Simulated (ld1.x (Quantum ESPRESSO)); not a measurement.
**Pseudopotential generation for Ce: PAW, PBE**

Do these settings give a usable potential? It is generated, then checked for transferability, scattering, ghosts and hardness.

Method: ld1.x (Quantum ESPRESSO) 7.5, PBE, scalar-relativistic.

## Step 1: The atom and the settings

The settings as typed:

| Quantity | Value |
| --- | --- |
| element | cerium (Ce, Z = 58) |
| type | PAW |
| frozen core | [Kr] |
| valence charge | 22 |
| reference configuration | 4d10 4f1 5s2 5p6 5d1 6s2 6p0 |
| partial waves | 5s (bound): rcut 2.00, rcutus 2.50 bohr; 6s (bound): rcut 2.00, rcutus 2.50 bohr; 5p (bound): rcut 2.30, rcutus 2.50 bohr; 6p (bound, empty): rcut 2.30, rcutus 2.50 bohr; 4d (bound): rcut 1.05, rcutus 1.25 bohr; 5d (bound): rcut 1.05, rcutus 1.25 bohr; 4f (bound): rcut 1.50, rcutus 1.90 bohr; 4f channel at 0.05 Ry: rcut 1.50, rcutus 1.90 bohr |
| local potential | all-electron potential smoothed inside 1.90 bohr (lloc = -2) |
| core correction | Bessel-smoothed model core inside 0.90 bohr |
| augmentation charge | PSQ, inside the norm-conserving radii |

The nodes and maxima of the atom's own shells, from an earlier all-electron run, set the scale for the radii.

All-electron outer shells of the reference configuration (PBE, scalar-relativistic, ld1.x):

```json
{"shell": "4s", "level (eV)": "-280.95", "outermost node (bohr)": "0.33", "outermost maximum (bohr)": "0.59"}
{"shell": "4p", "level (eV)": "-211.06", "outermost node (bohr)": "0.33", "outermost maximum (bohr)": "0.62"}
{"shell": "4d", "level (eV)": "-110.49", "outermost node (bohr)": "0.31", "outermost maximum (bohr)": "0.66"}
{"shell": "5s", "level (eV)": "-40.59", "outermost node (bohr)": "0.75", "outermost maximum (bohr)": "1.37"}
{"shell": "5p", "level (eV)": "-23.22", "outermost node (bohr)": "0.81", "outermost maximum (bohr)": "1.55"}
{"shell": "4f", "level (eV)": "-5.38", "outermost node (bohr)": "–", "outermost maximum (bohr)": "0.71"}
{"shell": "6s", "level (eV)": "-3.74", "outermost node (bohr)": "1.82", "outermost maximum (bohr)": "3.72"}
{"shell": "5d", "level (eV)": "-3.06", "outermost node (bohr)": "0.92", "outermost maximum (bohr)": "2.15"}
{"shell": "6p", "level (eV)": "-1.35", "outermost node (bohr)": "2.16", "outermost maximum (bohr)": "4.90"}
```

## Step 2: Generating the potential

File Ce.in:

```
 &input
   title='Ce', zed=58., rel=1, dft='PBE', iswitch=3,
   config='[Xe] 4f1 5d1 6s2 6p0',
   nld=4, rlderiv=2.70, eminld=-10.0, emaxld=5.0, deld=0.04
 /
 &inputp
   pseudotype=3, lpaw=.true., tm=.true., lloc=-2, rcloc=1.90,
   nlcc=.true., new_core_ps=.true., rcore=0.90,
   which_augfun='PSQ', rmatch_augfun_nc=.true.,
   file_pseudopw='Ce.UPF', file_wfcaegen='ae.wfc', file_wfcncgen='nc.wfc', file_beta='beta', file_chi='chi', file_wfcusgen='us.wfc'
 /
8
5S  1  0   2.00   0.00  2.00  2.50  0.0
6S  2  0   2.00   0.00  2.00  2.50  0.0
5P  2  1   6.00   0.00  2.30  2.50  0.0
6P  3  1   0.00   0.00  2.30  2.50  0.0
4D  3  2  10.00   0.00  1.05  1.25  0.0
5D  4  2   1.00   0.00  1.05  1.25  0.0
4F  4  3   1.00   0.00  1.50  1.90  0.0
4F  4  3   0.00   0.05  1.50  1.90  0.0
 &test
   configts(1)='4d10 4f1 5s2 5p6 5d1 6s2 6p0'
 /
```

Command:

```
$ ld1.x < Ce.in > Ce.out
```

Output in Ce.out (without the banner and most projector matrices):

```text
     Program LD1 v.7.5
     --------------------------- All-electron run ----------------------------

     Ce
     scalar relativistic calculation

     atomic number is 58.00
     dft =PBE   lsd =0 sic =0 latt =0  beta=0.20 tr2=1.0E-14
     Exchange-correlation= PBE
                           (   1   4   3   4   0   0   0)
     mesh =1255 r(mesh) = 100.94310 a.u. xmin = -7.00 dx = 0.01250
     1 Ry =  13.60569312 eV, c = 137.03599908

     n l     nl                  e(Ry)          e(Ha)          e(eV)
     1 0     1S 1( 2.00)     -2959.8822     -1479.9411    -40271.2494
     2 0     2S 1( 2.00)      -473.9186      -236.9593     -6447.9906
     2 1     2P 1( 6.00)      -424.4245      -212.2122     -5774.5890
     3 0     3S 1( 2.00)      -102.0511       -51.0255     -1388.4756
     3 1     3P 1( 6.00)       -86.3125       -43.1563     -1174.3417
     4 0     4S 1( 2.00)       -20.6496       -10.3248      -280.9523
     4 1     4P 1( 6.00)       -15.5126        -7.7563      -211.0600
     3 2     3D 1(10.00)       -63.9638       -31.9819      -870.2723
     5 0     5S 1( 2.00)        -2.9833        -1.4916       -40.5896
     5 1     5P 1( 6.00)        -1.7070        -0.8535       -23.2249
     4 2     4D 1(10.00)        -8.1205        -4.0602      -110.4850
     4 3     4F 1( 1.00)        -0.3955        -0.1978        -5.3816
     5 2     5D 1( 1.00)        -0.2248        -0.1124        -3.0589
     6 0     6S 1( 2.00)        -0.2752        -0.1376        -3.7445
     6 1     6P 1( 0.00)        -0.0991        -0.0495        -1.3482

     final scf error:  9.6E-15 reached in  34 iterations

     Etot =  -17720.920199 Ry,   -8860.460100 Ha, -241105.402089 eV

     Ekin =   18783.408991 Ry,    9391.704496 Ha,  255561.298542 eV
     Encl =  -42926.196824 Ry,  -21463.098412 Ha, -584040.660919 eV
     Eh   =    6840.264268 Ry,    3420.132134 Ha,   93066.536514 eV
     Exc  =    -418.396635 Ry,    -209.198318 Ha,   -5692.576226 eV

     normalization and overlap integrals

     s(1S/1S) =  1.000000  <r> =   0.0246  <r2> =    0.0008  r(max) =   0.0158
     s(2S/2S) =  1.000000  <r> =   0.1052  <r2> =    0.0131  r(max) =   0.0887
     s(2P/2P) =  1.000000  <r> =   0.0924  <r2> =    0.0104  r(max) =   0.0717
     s(3S/3S) =  1.000000  <r> =   0.2786  <r2> =    0.0887  r(max) =   0.2534
     s(3P/3P) =  1.000000  <r> =   0.2767  <r2> =    0.0887  r(max) =   0.2502
     s(4S/4S) =  1.000000  <r> =   0.6373  <r2> =    0.4581  r(max) =   0.5928
     s(4P/4P) =  1.000000  <r> =   0.6748  <r2> =    0.5175  r(max) =   0.6154
     s(3D/3D) =  1.000000  <r> =   0.2536  <r2> =    0.0758  r(max) =   0.2049
     s(5S/5S) =  1.000000  <r> =   1.5175  <r2> =    2.5863  r(max) =   1.3697
     s(5P/5P) =  1.000000  <r> =   1.7596  <r2> =    3.5093  r(max) =   1.5520
     s(4D/4D) =  1.000000  <r> =   0.7442  <r2> =    0.6422  r(max) =   0.6551
     s(4F/4F) =  1.000000  <r> =   1.1051  <r2> =    1.6272  r(max) =   0.7061
     s(5D/5D) =  1.000000  <r> =   2.9518  <r2> =   10.5529  r(max) =   2.1480
     s(6S/6S) =  1.000000  <r> =   4.3478  <r2> =   21.4049  r(max) =   3.7231
     s(6P/6P) =  1.000000  <r> =   5.9220  <r2> =   40.2248  r(max) =   4.9016

     ------------------------ End of All-electron run ------------------------

     --------------------- Generating PAW atomic setup --------------------

      Generating local potential from pseudized AE potential:
      Matching radius rcloc =   1.9000
      Enforcing V''(0)=0 (lloc=-2)

      Local pseudo, rcloc= 1.896 Estimated cut-off energy=     8.71 Ry

      Computing core charge for nlcc:

       r > 0.91 : true rho core
      Core charge pseudized with two Bessel functions
      Integrated core pseudo-charge :  13.12
      Wfc-us  5S rcutus= 2.496  Estimated cut-off energy=     8.96 Ry
      Wfc-us  6S rcutus= 2.496  Estimated cut-off energy=    18.08 Ry
      Wfc-us  5P rcutus= 2.496  Estimated cut-off energy=    13.49 Ry
      Wfc-us  6P rcutus= 2.496  Estimated cut-off energy=    23.86 Ry
      Wfc-us  4D rcutus= 1.239  Estimated cut-off energy=    79.74 Ry
      Wfc-us  5D rcutus= 1.239  Estimated cut-off energy=   140.65 Ry
      Wfc-us  4F rcutus= 1.896  Estimated cut-off energy=    44.47 Ry
      Wfc-us  4F rcutus= 1.896  Estimated cut-off energy=    58.36 Ry

     Required augmentation: PSQ   radius:    2.500000

     Q pseudized with Bessel functions
     Expected ecutrho=     416.2194 due to l1=  2   l2=  3

     Estimated PAW energy = -788.752402 Ryd

     The PAW screened D coefficients
     4.35390     2.37264     0.00000     0.00000     0.00000     0.00000
     0.00000     0.00000
     2.37264     1.09864     0.00000     0.00000     0.00000     0.00000
     0.00000     0.00000
     0.00000     0.00000     0.86869     0.41342     0.00000     0.00000
     0.00000     0.00000
     0.00000     0.00000     0.41342     0.12317     0.00000     0.00000
     0.00000     0.00000
     0.00000     0.00000     0.00000     0.00000   -12.81877    -4.35950
     0.00000     0.00000
     0.00000     0.00000     0.00000     0.00000    -4.35950    -5.28221
     0.00000     0.00000
     0.00000     0.00000     0.00000     0.00000     0.00000     0.00000
    -1.53982    -0.79009
     0.00000     0.00000     0.00000     0.00000     0.00000     0.00000
    -0.79009    -0.41663

     The PAW descreened D coefficients (US)
    -0.19689    -1.54024     0.00000     0.00000     0.00000     0.00000
     0.00000     0.00000
    -1.54024    -0.66643     0.00000     0.00000     0.00000     0.00000
     0.00000     0.00000
     0.00000     0.00000     0.01393    -0.75756     0.00000     0.00000
     0.00000     0.00000
     0.00000     0.00000    -0.75756    -0.22483     0.00000     0.00000
     0.00000     0.00000
     0.00000     0.00000     0.00000     0.00000    -9.62922    -4.89471
     0.00000     0.00000
     0.00000     0.00000     0.00000     0.00000    -4.89471    -6.64030
     0.00000     0.00000
     0.00000     0.00000     0.00000     0.00000     0.00000     0.00000
     2.85763     1.76093
     0.00000     0.00000     0.00000     0.00000     0.00000     0.00000
     1.76093     1.06098

     ------------------- End of pseudopotential generation -------------------

     [... the all-electron block is printed once more ...]


     Computing logarithmic derivative in   2.70696
     Computing logarithmic derivative in   2.70696
     Computing the partial wave expansion
     R is outside the sphere for l=    0 j= 0.00
     R is outside the sphere for l=    0 j= 0.00
     R is outside the sphere for l=    1 j= 0.00
     R is outside the sphere for l=    1 j= 0.00
     R is outside the sphere for l=    2 j= 0.00
     R is outside the sphere for l=    2 j= 0.00
     R is outside the sphere for l=    3 j= 0.00
     R is outside the sphere for l=    3 j= 0.00

     ---------------------- Testing the pseudopotential ----------------------

     Ce
     scalar relativistic calculation

     atomic number is 58.00   valence charge is 22.00
     dft = SLA  PW   PBX  PBC   lsd =0 sic =0 latt =0  beta=0.20 tr2=1.0E-14
     mesh =1255 r(mesh) = 100.94310 xmin = -7.00 dx = 0.01250

     n l     nl             e AE (Ry)        e PS (Ry)    De AE-PS (Ry)
     3 2     4D   1(10.00)       -8.12049       -8.12040       -0.00009
     4 3     4F   1( 1.00)       -0.39554       -0.39548       -0.00007
     1 0     5S   1( 2.00)       -2.98328       -2.98324       -0.00004
     2 1     5P   1( 6.00)       -1.70700       -1.70696       -0.00003
     4 2     5D   1( 1.00)       -0.22482       -0.22480       -0.00002
     2 0     6S   1( 2.00)       -0.27522       -0.27521       -0.00001
     3 1     6P   1( 0.00)       -0.09909       -0.09909       -0.00000

     eps = 8.6E-15  iter =  9

     Etot =  -17720.920199 Ry,   -8860.460100 Ha, -241105.402089 eV
     Etotps =  -788.752391 Ry,    -394.376195 Ha,  -10731.522979 eV

     Ekin =     646.758750 Ry,     323.379375 Ha,    8799.601072 eV
     Encl =   -1346.040917 Ry,    -673.020458 Ha,  -18313.819646 eV
     Ehrt =     328.926613 Ry,     164.463306 Ha,    4475.274551 eV
     Ecxc =    -418.396836 Ry,    -209.198418 Ha,   -5692.578956 eV
     (Ecc =     -36.887188 Ry,     -18.443594 Ha,    -501.875767 eV)

     ---------------------- End of pseudopotential test ----------------------
```

Wall time 3.7 s (1 thread of Intel Xeon 6975P-C, shared host). (Generation and the later configuration tests together.)

Partial waves on a coarse radial grid (AE all-electron, PS pseudo):

```csv
r (bohr),4f AE,4f PS,6p AE,6p PS
0.125,0.0760,0.0003,-0.0255,-0.0091
0.250,0.3591,0.0043,-0.0579,-0.0352
0.375,0.6539,0.0202,0.0539,-0.0750
0.500,0.8494,0.0573,0.1138,-0.1233
0.625,0.9381,0.1213,0.0918,-0.1742
0.750,0.9490,0.2109,0.0245,-0.2215
0.875,0.9140,0.3164,-0.0524,-0.2597
1.000,0.8560,0.4221,-0.1180,-0.2849
1.125,0.7887,0.5100,-0.1640,-0.2947
1.250,0.7198,0.5661,-0.1890,-0.2888
1.375,0.6529,0.5842,-0.1949,-0.2685
1.500,0.5895,0.5675,-0.1849,-0.2367
1.625,0.5306,0.5269,-0.1625,-0.1965
1.750,0.4764,0.4765,-0.1312,-0.1514
1.875,0.4272,0.4272,-0.0940,-0.1043
2.000,0.3827,0.3827,-0.0531,-0.0574
2.125,0.3427,0.3427,-0.0105,-0.0117
2.250,0.3070,0.3070,0.0324,0.0323
2.375,0.2751,0.2751,0.0747,0.0747
2.500,0.2467,0.2467,0.1154,0.1154
2.625,0.2215,0.2215,0.1543,0.1543
2.750,0.1991,0.1991,0.1908,0.1908
2.875,0.1792,0.1792,0.2250,0.2250
3.000,0.1614,0.1614,0.2567,0.2567
3.125,0.1457,0.1457,0.2858,0.2858
3.250,0.1317,0.1317,0.3124,0.3124
```

[end of part 1 of 2]
